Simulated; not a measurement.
CH8AlNSi, SMILES [NH2][AlH][CH2][SiH3], an atomisation energy

Program: an electronic-structure code through its Python package.

Notebook, run cell by cell (the value of a cell's last expression is shown):

**Cell 1**
```python
from collections import Counter

import dft as az
```

**Cell 2**
```python
def total_energy(molecule, charge=0, unpaired=0):
    calc = (
        molecule.calculation()
        .basis(gaussian="def2-SVP")
        .functional("b3lyp")
    )
    if charge:
        calc = calc.charge(charge)
    if unpaired:
        calc = calc.spin("collinear", total=unpaired)
    return calc.run().report["free_energy_ev"]
```

**Cell 3**
```python
ch8alnsi = (
    az.Crystal.molecule()
    .atom("N", (-2.5463, 0.5431, 0.2738))
    .atom("Al", (-0.7267, 0.7091, 0.6216))
    .atom("C", (0.406, -0.8884, 0.3921))
    .atom("Si", (1.8217, -0.53, -0.8818))
    .atom("H", (-3.088, 0.8822, 1.113))
    .atom("H", (-2.808, 1.3141, -0.4748))
    .atom("H", (-0.06, 2.1044, 1.0857))
    .atom("H", (-0.1397, -1.7351, 0.073))
    .atom("H", (0.9288, -1.1105, 1.4164))
    .atom("H", (2.6062, -1.7242, -1.0108))
    .atom("H", (2.5579, 0.6018, -0.4267))
    .atom("H", (1.125, -0.2216, -2.1474))
)
```

**Cell 4**
```python
unpaired = {"N": 3, "Al": 1, "C": 2, "Si": 2, "H": 1}
counts = Counter(site.symbol for site in ch8alnsi.cartesian_sites)
atom_energy = {s: total_energy(az.Crystal.molecule().atom(s, (0, 0, 0)), 0, unpaired[s]) for s in counts}
whole = total_energy(ch8alnsi, 0, 0)
for s, e in atom_energy.items():
    print(f"{s:2s} x{counts[s]}  {e:14.5f} eV")
print(f"CH8AlNSi: {whole:.5f} eV")
split = sum(counts[s] * e for s, e in atom_energy.items()) - whole
print(f"atomisation energy (no zero-point term): {96.485332 * split:.1f} kJ/mol, {split / sum(counts.values()):.3f} eV an atom")
```
Output:
```text
N  x1     -1484.04864 eV
Al x1     -6593.36168 eV
C  x1     -1028.97301 eV
Si x1     -7872.08217 eV
H  x8       -13.63995 eV
CH8AlNSi: -17126.85392 eV
atomisation energy (no zero-point term): 3788.9 kJ/mol, 3.272 eV an atom
```

3788.9 kJ/mol from the electronic energies, without the zero-point term.

What to keep in mind:
- Total energies depend on the basis set; only differences at equal settings carry meaning.
- The geometry is a force-field or estimated start, not a minimum of this method, and the basis set is short of its limit. All parts are taken at fixed geometry, without zero-point energy.
- b3lyp holds the VWN-RPA fit, as in Gaussian; the form of ORCA and Turbomole is b3lyp5.
- Hardware and time: 5.4 s on 1 thread of Intel(R) Xeon(R) Platinum 8259CL CPU @ 2.50GHz (Skylake/Cascade Lake), with other jobs on the host, peak memory 0.26 GiB.

(Lines on the test bed's own set-up are left out of the output.)
